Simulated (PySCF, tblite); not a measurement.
# C₈H₇N: changes of charge, electronic excitations, part 2 of 3

tblite 0.8.0 and PySCF 2.14.0. Atoms count from 0.

### Step 11. Harmonic vibrations (C8H7N+ (doublet), C[C]1C=C(C#N)C=C[CH+]1): PBE0-D3(BJ)/def2-SVP

Job settings and geometry (Å):

```
{"job": {"xc": "PBE0", "basis": "def2-SVP", "d3": "d3bj", "grid": 2, "kind": "hessian"}, "charge": 1, "multiplicity": 2}
C     -2.283519    -0.726904     0.148529
C     -0.914122    -0.190983     0.071505
C     -0.707437     1.237269     0.215783
C      0.555058     1.802758     0.148446
C      1.652461     0.975592    -0.063395
C      1.466993    -0.453550    -0.209715
C      2.615023    -1.257307    -0.423614
N      3.568715    -1.899731    -0.598153
C      0.199022    -1.017529    -0.141187
H     -2.914929    -0.258559    -0.631032
H     -2.753939    -0.431835     1.105613
H     -2.325869    -1.816934     0.041557
H     -1.582935     1.872214     0.381610
H      0.691059     2.880189     0.259617
H      2.665162     1.383259    -0.122891
H      0.071745    -2.095841    -0.252621
```

The program printed:

```text
coarse grid: 14096 points
cycle   1  E = -362.6661118486  dE =  1.625e+00  |g| = 3.443e-01  |ddm| = 3.456e+00
cycle   2  E = -361.8034333301  dE =  8.627e-01  |g| = 1.172e+00  |ddm| = 1.398e+00
cycle   3  E = -362.7126753883  dE = -9.092e-01  |g| = 1.864e-01  |ddm| = 1.250e+00
cycle   4  E = -362.7334580705  dE = -2.078e-02  |g| = 7.163e-02  |ddm| = 2.407e-01
cycle   5  E = -362.7351656706  dE = -1.708e-03  |g| = 4.906e-02  |ddm| = 1.019e-01
cycle   6  E = -362.7366571132  dE = -1.491e-03  |g| = 1.525e-02  |ddm| = 6.344e-02
cycle   7  E = -362.7368423995  dE = -1.853e-04  |g| = 8.216e-03  |ddm| = 2.573e-02
cycle   8  E = -362.7369251124  dE = -8.271e-05  |g| = 2.995e-03  |ddm| = 1.645e-02
cycle   9  E = -362.7369665210  dE = -4.141e-05  |g| = 2.727e-03  |ddm| = 1.540e-02
cycle  10  E = -362.7369854759  dE = -1.895e-05  |g| = 1.841e-03  |ddm| = 9.052e-03
cycle  11  E = -362.7370015121  dE = -1.604e-05  |g| = 1.265e-03  |ddm| = 1.100e-02
cycle  12  E = -362.7370092687  dE = -7.757e-06  |g| = 7.128e-04  |ddm| = 8.671e-03
final grid: 138264 points
cycle  13  E = -362.7883066659  dE = -3.192e-05  |g| = 4.161e-03  |ddm| = 3.186e-02
cycle  14  E = -362.7883067567  dE = -9.077e-08  |g| = 4.403e-03  |ddm| = 1.088e-02
cycle  15  E = -362.7883169174  dE = -1.016e-05  |g| = 1.323e-03  |ddm| = 6.435e-03
cycle  16  E = -362.7883181049  dE = -1.187e-06  |g| = 5.130e-04  |ddm| = 1.855e-03
cycle  17  E = -362.7883184741  dE = -3.692e-07  |g| = 3.457e-04  |ddm| = 9.454e-04
cycle  18  E = -362.7883188127  dE = -3.386e-07  |g| = 2.459e-04  |ddm| = 1.099e-03
cycle  19  E = -362.7883192138  dE = -4.011e-07  |g| = 1.605e-04  |ddm| = 1.945e-03
cycle  20  E = -362.7883193805  dE = -1.667e-07  |g| = 8.469e-05  |ddm| = 1.599e-03
cycle  21  E = -362.7883194052  dE = -2.476e-08  |g| = 2.729e-05  |ddm| = 6.807e-04
cycle  22  E = -362.7883194071  dE = -1.841e-09  |g| = 1.513e-05  |ddm| = 1.192e-04
cycle  23  E = -362.7883194078  dE = -7.151e-10  |g| = 8.434e-06  |ddm| = 1.055e-04
cycle  24  E = -362.7883194078  dE = -4.593e-11  |g| = 4.192e-06  |ddm| = 2.849e-05
converged SCF energy = -362.7883194078

mode    cm-1
  1      81.3
  2     123.5
  3     143.5
  4     168.1
  5     341.5
  6     344.4
  7     378.1
  8     393.8
  9     510.1
 10     553.9
 11     568.7
 12     623.9
 13     703.9
 14     805.8
 15     890.6
 16     899.5
 17     952.3
 18     986.4
 19    1001.1
 20    1005.9
 21    1029.1
 22    1105.6
 23    1138.2
 24    1170.9
 25    1286.0
 26    1299.1
 27    1340.3
 28    1397.2
 29    1400.5
 30    1429.8
 31    1456.3
 32    1499.6
 33    1531.2
 34    1604.0
 35    2325.5
 36    3019.2
 37    3084.7
 38    3203.6
 39    3221.3
 40    3233.8
 41    3242.0
 42    3249.1
ZPE 327.438  H(298)-E 351.707  G(298)-E 239.412 kJ/mol  S 376.64 J/(mol K)
```

Run time: 28 min. Hardware: 1 thread of Intel Xeon at 2.70GHz, shared host; peak memory 2.6 GiB.

Zero-point energy 327.44 kJ/mol (xTB gave 312.89).

### Step 12. Single point (C8H7N): wB97X-D3(BJ)/ma-def2-SVP

Geometry: PBE0-D3(BJ)/def2-SVP, that of another charge or spin state.

Settings changed since step 11:

```diff
@@ -1,2 +1,2 @@
-{"job": {"xc": "PBE0", "basis": "def2-SVP", "d3": "d3bj", "grid": 2, "kind": "hessian"}, "charge": 1, "multiplicity": 2}
+{"job": {"kind": "sp", "xc": "wB97X", "basis": "ma-def2-SVP", "d3": "d3bj", "grid": 2}, "charge": 0, "multiplicity": 1}
 C     -2.283519    -0.726904     0.148529
```

The program printed:

```text
coarse grid: 14096 points
cycle   1  E = -363.5983658047  dE =  1.747e+00  |g| = 5.067e-01  |ddm| = 9.280e+00
cycle   2  E = -363.5560075546  dE =  4.236e-02  |g| = 7.467e-01  |ddm| = 2.238e+00
cycle   3  E = -363.6746699768  dE = -1.187e-01  |g| = 4.085e-02  |ddm| = 8.422e-01
cycle   4  E = -363.6753421853  dE = -6.722e-04  |g| = 1.973e-02  |ddm| = 2.702e-01
cycle   5  E = -363.6754413387  dE = -9.915e-05  |g| = 6.707e-03  |ddm| = 6.101e-02
cycle   6  E = -363.6754543876  dE = -1.305e-05  |g| = 1.327e-03  |ddm| = 2.163e-02
cycle   7  E = -363.6754550579  dE = -6.703e-07  |g| = 5.905e-04  |ddm| = 5.984e-03
final grid: 138264 points
cycle   8  E = -363.7132773213  dE = -1.567e-05  |g| = 1.937e-03  |ddm| = 1.020e-01
cycle   9  E = -363.7132780040  dE = -6.827e-07  |g| = 1.251e-03  |ddm| = 1.616e-02
cycle  10  E = -363.7132784065  dE = -4.025e-07  |g| = 2.061e-04  |ddm| = 3.609e-03
cycle  11  E = -363.7132784166  dE = -1.018e-08  |g| = 1.295e-04  |ddm| = 1.098e-03
cycle  12  E = -363.7132784211  dE = -4.431e-09  |g| = 1.929e-05  |ddm| = 3.803e-04
converged SCF energy = -363.7132784211
```

Wall time 24 s (1 thread of Intel Xeon at 2.70GHz, shared host); peak memory 0.97 GiB.

### Step 13. Single point (C₈H₇N+ (doublet), C[C]1C=C(C#N)C=C[CH+]1): wB97X-D3(BJ)/ma-def2-SVP

Geometry: PBE0-D3(BJ)/def2-SVP.

Settings changed since step 12:

```diff
@@ -1,2 +1,2 @@
-{"job": {"kind": "sp", "xc": "wB97X", "basis": "ma-def2-SVP", "d3": "d3bj", "grid": 2}, "charge": 0, "multiplicity": 1}
+{"job": {"kind": "sp", "xc": "wB97X", "basis": "ma-def2-SVP", "d3": "d3bj", "grid": 2}, "charge": 1, "multiplicity": 2}
 C     -2.283519    -0.726904     0.148529
```

The program printed:

```text
final grid: 138264 points
cycle   1  E = -363.3579801662  dE = -1.914e-02  |g| = 1.557e-01  |ddm| = 1.029e+00
cycle   2  E = -363.3600938447  dE = -2.114e-03  |g| = 1.553e-01  |ddm| = 6.568e-01
cycle   3  E = -363.3711102212  dE = -1.102e-02  |g| = 3.839e-02  |ddm| = 2.693e-01
cycle   4  E = -363.3718215364  dE = -7.113e-04  |g| = 9.190e-03  |ddm| = 5.474e-02
cycle   5  E = -363.3720067813  dE = -1.852e-04  |g| = 5.413e-03  |ddm| = 3.120e-02
cycle   6  E = -363.3720748817  dE = -6.810e-05  |g| = 2.177e-03  |ddm| = 2.357e-02
cycle   7  E = -363.3720842470  dE = -9.365e-06  |g| = 1.052e-03  |ddm| = 8.828e-03
cycle   8  E = -363.3720875772  dE = -3.330e-06  |g| = 5.858e-04  |ddm| = 4.657e-03
cycle   9  E = -363.3720893852  dE = -1.808e-06  |g| = 4.730e-04  |ddm| = 2.573e-03
cycle  10  E = -363.3720910538  dE = -1.669e-06  |g| = 3.938e-04  |ddm| = 2.618e-03
cycle  11  E = -363.3720936812  dE = -2.627e-06  |g| = 2.778e-04  |ddm| = 5.135e-03
cycle  12  E = -363.3720949494  dE = -1.268e-06  |g| = 2.165e-04  |ddm| = 3.347e-03
cycle  13  E = -363.3720958426  dE = -8.932e-07  |g| = 1.501e-04  |ddm| = 3.382e-03
cycle  14  E = -363.3720963137  dE = -4.711e-07  |g| = 9.537e-05  |ddm| = 3.135e-03
cycle  15  E = -363.3720964128  dE = -9.917e-08  |g| = 6.587e-05  |ddm| = 1.531e-03
cycle  16  E = -363.3720964336  dE = -2.073e-08  |g| = 2.762e-05  |ddm| = 7.307e-04
cycle  17  E = -363.3720964368  dE = -3.258e-09  |g| = 1.381e-05  |ddm| = 2.334e-04
converged SCF energy = -363.3720964368
```

It took 82 s on 1 thread of Intel Xeon at 2.70GHz, shared host; peak memory 1.2 GiB.

### Step 14. Single point (C₈H₇N): wB97X-D3(BJ)/ma-def2-SVP in acetonitrile

Geometry: PBE0-D3(BJ)/def2-SVP.

Job settings and geometry (Å):

```
{"job": {"kind": "sp", "xc": "wB97X", "basis": "ma-def2-SVP", "d3": "d3bj", "grid": 2, "solvent": "acetonitrile"}, "charge": 0, "multiplicity": 1}
C     -2.312205    -0.694318     0.102269
C     -0.925075    -0.125833     0.029134
C     -0.708700     1.257200     0.084919
C      0.578093     1.790107     0.048125
C      1.683588     0.952443    -0.047590
C      1.484533    -0.433681    -0.107986
C      2.609424    -1.315152    -0.211730
N      3.519864    -2.028504    -0.294397
C      0.187040    -0.963852    -0.070847
H     -3.044924    -0.028095    -0.375300
H     -2.624561    -0.826848     1.151411
H     -2.372185    -1.677637    -0.384997
H     -1.567984     1.929473     0.156468
H      0.720402     2.872114     0.091091
H      2.696049     1.357888    -0.079928
H      0.053466    -2.046602    -0.122551
```

The program printed:

```text
final grid: 138264 points
cycle   1  E = -363.7293444209  dE = -1.252e-03  |g| = 4.604e-02  |ddm| = 8.434e-01
cycle   2  E = -363.7292310118  dE =  1.134e-04  |g| = 5.467e-02  |ddm| = 2.651e-01
cycle   3  E = -363.7298719673  dE = -6.410e-04  |g| = 6.870e-03  |ddm| = 6.278e-02
cycle   4  E = -363.7298948945  dE = -2.293e-05  |g| = 3.086e-03  |ddm| = 5.021e-02
cycle   5  E = -363.7298989850  dE = -4.090e-06  |g| = 5.014e-04  |ddm| = 1.768e-02
cycle   6  E = -363.7298992303  dE = -2.452e-07  |g| = 2.759e-04  |ddm| = 3.509e-03
cycle   7  E = -363.7298992983  dE = -6.804e-08  |g| = 9.791e-05  |ddm| = 2.222e-03
cycle   8  E = -363.7298993065  dE = -8.243e-09  |g| = 3.257e-05  |ddm| = 4.598e-04
converged SCF energy = -363.7298993065
```

Wall time 33 s (1 thread of Intel Xeon at 2.70GHz, shared host); peak memory 1.2 GiB.

### Step 15. Single point (C8H7N+ (doublet), C[C]1C=C(C#N)C=C[CH+]1): wB97X-D3(BJ)/ma-def2-SVP in acetonitrile

Geometry: PBE0-D3(BJ)/def2-SVP.

Job settings and geometry (Å):

```
{"job": {"kind": "sp", "xc": "wB97X", "basis": "ma-def2-SVP", "d3": "d3bj", "grid": 2, "solvent": "acetonitrile"}, "charge": 1, "multiplicity": 2}
C     -2.283519    -0.726904     0.148529
C     -0.914122    -0.190983     0.071505
C     -0.707437     1.237269     0.215783
C      0.555058     1.802758     0.148446
C      1.652461     0.975592    -0.063395
C      1.466993    -0.453550    -0.209715
C      2.615023    -1.257307    -0.423614
N      3.568715    -1.899731    -0.598153
C      0.199022    -1.017529    -0.141187
H     -2.914929    -0.258559    -0.631032
H     -2.753939    -0.431835     1.105613
H     -2.325869    -1.816934     0.041557
H     -1.582935     1.872214     0.381610
H      0.691059     2.880189     0.259617
H      2.665162     1.383259    -0.122891
H      0.071745    -2.095841    -0.252621
```

The program printed:

```text
final grid: 138264 points
cycle   1  E = -363.4640520027  dE = -2.528e-03  |g| = 5.788e-02  |ddm| = 8.325e-01
cycle   2  E = -363.4635081768  dE =  5.438e-04  |g| = 7.135e-02  |ddm| = 2.312e-01
cycle   3  E = -363.4657758752  dE = -2.268e-03  |g| = 8.802e-03  |ddm| = 8.063e-02
cycle   4  E = -363.4659297139  dE = -1.538e-04  |g| = 5.664e-03  |ddm| = 4.636e-02
cycle   5  E = -363.4660195927  dE = -8.988e-05  |g| = 3.126e-03  |ddm| = 2.371e-02
cycle   6  E = -363.4660979230  dE = -7.833e-05  |g| = 2.716e-03  |ddm| = 1.758e-02
cycle   7  E = -363.4661820076  dE = -8.408e-05  |g| = 2.086e-03  |ddm| = 2.290e-02
cycle   8  E = -363.4662555479  dE = -7.354e-05  |g| = 1.483e-03  |ddm| = 2.666e-02
cycle   9  E = -363.4663000530  dE = -4.451e-05  |g| = 1.147e-03  |ddm| = 2.372e-02
cycle  10  E = -363.4663211555  dE = -2.110e-05  |g| = 6.287e-04  |ddm| = 1.853e-02
cycle  11  E = -363.4663293736  dE = -8.218e-06  |g| = 3.351e-04  |ddm| = 1.396e-02
cycle  12  E = -363.4663306967  dE = -1.323e-06  |g| = 1.992e-04  |ddm| = 5.654e-03
cycle  13  E = -363.4663308149  dE = -1.182e-07  |g| = 1.476e-04  |ddm| = 8.045e-04
cycle  14  E = -363.4663309796  dE = -1.647e-07  |g| = 9.366e-05  |ddm| = 1.887e-03
cycle  15  E = -363.4663310197  dE = -4.013e-08  |g| = 5.214e-05  |ddm| = 6.437e-04
cycle  16  E = -363.4663310357  dE = -1.595e-08  |g| = 3.487e-05  |ddm| = 3.416e-04
cycle  17  E = -363.4663310409  dE = -5.259e-09  |g| = 1.771e-05  |ddm| = 4.686e-04
converged SCF energy = -363.4663310409
```

It took 74 s on 1 thread of Intel Xeon at 2.70GHz, shared host; peak memory 1.2 GiB.

### Step 16. Changes of charge: wB97X-D3(BJ)/ma-def2-SVP

This step combines the energies above: geometries from PBE0-D3(BJ)/def2-SVP, zero-point and thermal terms from PBE0-D3(BJ)/def2-SVP.

Job settings and geometry (Å):

```
{"job": {"kind": "rx", "dirs": [1], "geom": {"xc": "PBE0", "basis": "def2-SVP", "d3": "d3bj", "grid": 1}, "hess": 1, "level": {"xc": "wB97X", "basis": "ma-def2-SVP", "d3": "d3bj", "solvents": ["acetonitrile"]}}, "charge": 0, "multiplicity": 1}
C     -2.312205    -0.694318     0.102269
C     -0.925075    -0.125833     0.029134
C     -0.708700     1.257200     0.084919
C      0.578093     1.790107     0.048125
C      1.683588     0.952443    -0.047590
C      1.484533    -0.433681    -0.107986
C      2.609424    -1.315152    -0.211730
N      3.519864    -2.028504    -0.294397
C      0.187040    -0.963852    -0.070847
H     -3.044924    -0.028095    -0.375300
H     -2.624561    -0.826848     1.151411
H     -2.372185    -1.677637    -0.384997
H     -1.567984     1.929473     0.156468
H      0.720402     2.872114     0.091091
H      2.696049     1.357888    -0.079928
H      0.053466    -2.046602    -0.122551
```

Output (the driver's rows laid out field by field):

```text
ionisation and electron attachment, wB97X-D3(BJ)/ma-def2-SVP // PBE0-D3(BJ)/def2-SVP

row 1
  change                  oxidation
  charge                  1
  multiplicity            2
  vertical_ev             9.5986
  vertical_s2             0.775
  formula                 C8H7N
  smiles                  C[C]1C=C(C#N)C=C[CH+]1
  kept                    yes
  pieces                  1
  point_group             Cs
  adiabatic_electronic_ev 9.4421
  adiabatic_ev            9.3697
  free_energy_ev          9.3496
  s2                      0.776
  bonds_moved             1 2 1.401 1.45; 4 5 1.402 1.449; 0 1 1.501 1.473; 5 6 1.433 1.418
  spin_on                 4 C 0.363; 1 C 0.29; 2 C 0.277; 5 C 0.163
  charge_moved            7 N 0.153; 1 C 0.149; 4 C 0.147; 2 C 0.117
  vertical_back_ev        9.284
  relaxation_parent_ev    0.1581
  relaxation_ion_ev       0.1565
  reorganisation_ev       0.3146
  solution                solvent acetonitrile, absolute_potential_v 7.0795, solvation_parent_kj -28.38, solvation_ion_kj -247.41
```

It took 56 min on 1 thread of Intel Xeon at 2.70GHz, shared host; peak memory 1.2 GiB.

Energy taken up on oxidation, or given off on reduction (eV; adiabatic with zero-point energy):

```tsv
change	product	vertical	adiabatic	free energy	reorganisation	⟨S²⟩
oxidation (multiplicity 2)	C[C]1C=C(C#N)C=C[CH+]1	9.60	9.37	9.35	0.31	0.78
```

On oxidation to multiplicity 2 charge changes most on N7 (+0.15 e), C1 (+0.15 e), C4 (+0.15 e); the spin sits on C4 (0.36), C1 (0.29), C2 (0.28); the bond C1–C2 goes from 1.401 to 1.450 Å; the absolute potential is 7.08 V in acetonitrile.

### Step 17. Electronic excitations: TDDFT CAM-B3LYP/def2-SVPD

Settings changed since step 16:

```diff
@@ -1,2 +1,2 @@
-{"job": {"kind": "rx", "dirs": [1], "geom": {"xc": "PBE0", "basis": "def2-SVP", "d3": "d3bj", "grid": 1}, "hess": 1, "level": {"xc": "wB97X", "basis": "ma-def2-SVP", "d3": "d3bj", "solvents": ["acetonitrile"]}}, "charge": 0, "multiplicity": 1}
+{"job": {"kind": "uv", "xc": "CAM-B3LYP", "basis": "def2-SVPD", "nstates": 6, "ntriplets": 0}, "charge": 0, "multiplicity": 1}
 C     -2.312205    -0.694318     0.102269
```

Level: TDDFT CAM-B3LYP/def2-SVPD, vertical, gas phase, core orbitals frozen in the response.

The program printed:

```text
coarse grid: 14096 points
cycle   1  E = -363.2154703440  dE =  1.590e+00  |g| = 4.815e-01  |ddm| = 1.650e+01
cycle   2  E = -363.1262162848  dE =  8.925e-02  |g| = 8.438e-01  |ddm| = 3.749e+00
cycle   3  E = -363.2791834192  dE = -1.530e-01  |g| = 5.950e-02  |ddm| = 1.286e+00
cycle   4  E = -363.2798994545  dE = -7.160e-04  |g| = 3.581e-02  |ddm| = 3.936e-01
cycle   5  E = -363.2802239914  dE = -3.245e-04  |g| = 5.551e-03  |ddm| = 1.959e-01
cycle   6  E = -363.2802311368  dE = -7.145e-06  |g| = 2.127e-03  |ddm| = 2.667e-02
final grid: 138264 points
cycle   7  E = -363.3531862313  dE = -3.541e-05  |g| = 3.542e-03  |ddm| = 2.176e-01
cycle   8  E = -363.3531859019  dE =  3.294e-07  |g| = 3.786e-03  |ddm| = 3.900e-02
cycle   9  E = -363.3531896095  dE = -3.708e-06  |g| = 5.212e-04  |ddm| = 1.231e-02
cycle  10  E = -363.3531896708  dE = -6.129e-08  |g| = 2.363e-04  |ddm| = 2.121e-03
cycle  11  E = -363.3531896812  dE = -1.036e-08  |g| = 1.211e-04  |ddm| = 8.356e-04
cycle  12  E = -363.3531896844  dE = -3.231e-09  |g| = 2.403e-05  |ddm| = 3.856e-04
cycle  13  E = -363.3531896846  dE = -1.471e-10  |g| = 5.382e-06  |ddm| = 8.097e-05
converged SCF energy = -363.3531896846

Static polarisability (au): isotropic 97.591, principal 57.734 101.742 133.296

Singlet excitations
state   eV       nm        f      main configurations
  1   5.1112    242.6   0.01782   H-1->L 0.37, H->L 0.31, H->L+1 0.21
  2   5.6429    219.7   0.15485   H->L 0.51, H-1->L 0.29, H->L+1 0.10
  3   6.6046    187.7   0.66578   H->L+1 0.63, H-1->L 0.27
  4   6.6593    186.2   0.00058   H-2->L 0.86
  5   6.7241    184.4   0.43095   H-1->L+1 0.76, H->L 0.14
  6   7.1245    174.0   0.00020   H->L+5 0.44, H-1->L+5 0.19, H-3->L+5 0.14
```

It took 74 s on 1 thread of Intel Xeon at 2.70GHz, shared host; peak memory 1.1 GiB.

The orbitals next to the gap, with their largest atomic shares:

```tsv
orbital	eV	atoms
HOMO−3	-11.37	N7 28 %, C6 23 %, C2 11 %
HOMO−2	-11.02	N7 44 %, C6 34 %, C5 7 %
HOMO−1	-9.07	C8 25 %, C3 21 %, C5 11 %
HOMO	-8.82	C4 18 %, C2 17 %, C1 17 %
LUMO	-0.54	C2 18 %, C5 16 %, N7 12 %
LUMO+1	0.23	C1 18 %, C3 18 %, C4 18 %
LUMO+2	1.08	C0 19 %, C2 10 %, H12 8 %
```

With each of the 6 states as a Gaussian band of 0.4 eV half-width at 1/e, the curve within the window shown has maxima at 220 nm (ε 6,500), 186 nm (ε 43,000) L/(mol cm). Beyond the last state computed it falls off for lack of states. The curve at chosen wavelengths:

(nm, ε (L/mol/cm)): (167, 1222), (171, 5073), (176, 17220), (180, 31070), (184, 41555), (188, 42715), (193, 32103), (197, 20681), (201, 11872), (206, 6535), (210, 5624), (214, 5998), (218, 6445), (223, 6244), (227, 5453), (231, 4383), (235, 3313), (240, 2223), (244, 1592), (248, 1139), (253, 747), (257, 527), (261, 363), (265, 243), (270, 140), (274, 87)

Further results of this job:

```tsv
property	computed
dipole moment (D)	5.04
polarisability (Å³)	14.46
HOMO–LUMO gap (eV)	8.28
−ε(HOMO) (eV)	8.82
```

### Step 18. Spectra of the species

Settings changed since step 17:

```diff
@@ -1,2 +1,2 @@
-{"job": {"kind": "uv", "xc": "CAM-B3LYP", "basis": "def2-SVPD", "nstates": 6, "ntriplets": 0}, "charge": 0, "multiplicity": 1}
+{"job": {"kind": "rx", "dirs": [1], "geom": {"xc": "PBE0", "basis": "def2-SVP", "d3": "d3bj", "grid": 1}, "hess": 1, "level": {"xc": "wB97X", "basis": "ma-def2-SVP", "d3": "d3bj", "solvents": ["acetonitrile"]}, "spectra": true}, "charge": 0, "multiplicity": 1}
 C     -2.312205    -0.694318     0.102269
```

The program printed:

```text
uv Cc1cccc(C#N)c1 +0: TDDFT CAM-B3LYP/def2-SVPD, vertical, gas phase, core orbitals frozen in the response
```

Run time: 74 s. Hardware: 1 thread of Intel Xeon at 2.70GHz, shared host; peak memory 1.1 GiB.

This step only lists the spectra that were run on the species above.

### Step 19. Single point (C8H7N): HF/ma-def2-SVP

Geometry: PBE0-D3(BJ)/def2-SVP.

Settings changed since step 18:

```diff
@@ -1,2 +1,2 @@
-{"job": {"kind": "rx", "dirs": [1], "geom": {"xc": "PBE0", "basis": "def2-SVP", "d3": "d3bj", "grid": 1}, "hess": 1, "level": {"xc": "wB97X", "basis": "ma-def2-SVP", "d3": "d3bj", "solvents": ["acetonitrile"]}, "spectra": true}, "charge": 0, "multiplicity": 1}
+{"job": {"kind": "sp", "xc": "HF", "basis": "ma-def2-SVP", "grid": 2}, "charge": 0, "multiplicity": 1}
 C     -2.312205    -0.694318     0.102269
```

The program printed:

```text
final grid: 138264 points
cycle   1  E = -361.0553319609  dE =  2.383e+00  |g| = 6.566e-01  |ddm| = 8.913e+00
cycle   2  E = -361.1530609665  dE = -9.773e-02  |g| = 4.786e-01  |ddm| = 2.539e+00
cycle   3  E = -361.2020940458  dE = -4.903e-02  |g| = 1.257e-01  |ddm| = 8.711e-01
cycle   4  E = -361.2068841789  dE = -4.790e-03  |g| = 2.603e-02  |ddm| = 4.205e-01
cycle   5  E = -361.2070919388  dE = -2.078e-04  |g| = 7.146e-03  |ddm| = 8.721e-02
cycle   6  E = -361.2071103160  dE = -1.838e-05  |g| = 2.868e-03  |ddm| = 2.959e-02
cycle   7  E = -361.2071138512  dE = -3.535e-06  |g| = 1.023e-03  |ddm| = 1.223e-02
cycle   8  E = -361.2071143628  dE = -5.116e-07  |g| = 3.764e-04  |ddm| = 3.751e-03
cycle   9  E = -361.2071145111  dE = -1.483e-07  |g| = 1.991e-04  |ddm| = 1.596e-03
cycle  10  E = -361.2071145695  dE = -5.839e-08  |g| = 1.027e-04  |ddm| = 1.043e-03
cycle  11  E = -361.2071145870  dE = -1.754e-08  |g| = 4.093e-05  |ddm| = 6.845e-04
cycle  12  E = -361.2071145887  dE = -1.639e-09  |g| = 9.592e-06  |ddm| = 2.155e-04
converged SCF energy = -361.2071145887
```

It took 6.6 s on 1 thread of Intel Xeon at 2.70GHz, shared host; peak memory 0.62 GiB.

### Step 20. Single point (C₈H₇N+ (doublet)): HF/ma-def2-SVP

Geometry: PBE0-D3(BJ)/def2-SVP, that of another charge or spin state.

Settings changed since step 19:

```diff
@@ -1,2 +1,2 @@
-{"job": {"kind": "sp", "xc": "HF", "basis": "ma-def2-SVP", "grid": 2}, "charge": 0, "multiplicity": 1}
+{"job": {"kind": "sp", "xc": "HF", "basis": "ma-def2-SVP", "grid": 2}, "charge": 1, "multiplicity": 2}
 C     -2.312205    -0.694318     0.102269
```

The program printed:

```text
final grid: 138264 points
cycle   1  E = -360.8986842496  dE = -3.466e-08  |g| = 9.544e-05  |ddm| = 3.470e-04
cycle   2  E = -360.8986842812  dE = -3.159e-08  |g| = 9.060e-05  |ddm| = 3.273e-04
cycle   3  E = -360.8986843298  dE = -4.861e-08  |g| = 9.078e-05  |ddm| = 4.981e-04
cycle   4  E = -360.8986843618  dE = -3.206e-08  |g| = 9.074e-05  |ddm| = 3.286e-04
cycle   5  E = -360.8986843421  dE =  1.973e-08  |g| = 8.918e-05  |ddm| = 1.971e-04
cycle   6  E = -360.8986842578  dE =  8.431e-08  |g| = 7.978e-05  |ddm| = 9.567e-04
cycle   7  E = -360.8986841866  dE =  7.120e-08  |g| = 6.300e-05  |ddm| = 1.312e-03
cycle   8  E = -360.8986841597  dE =  2.688e-08  |g| = 4.553e-05  |ddm| = 1.098e-03
cycle   9  E = -360.8986841694  dE = -9.634e-09  |g| = 3.277e-05  |ddm| = 6.155e-04
converged SCF energy = -360.8986841694
```

It took 53 s on 1 thread of Intel Xeon at 2.70GHz, shared host; peak memory 0.62 GiB.

(Continued in part 3 of 3.)
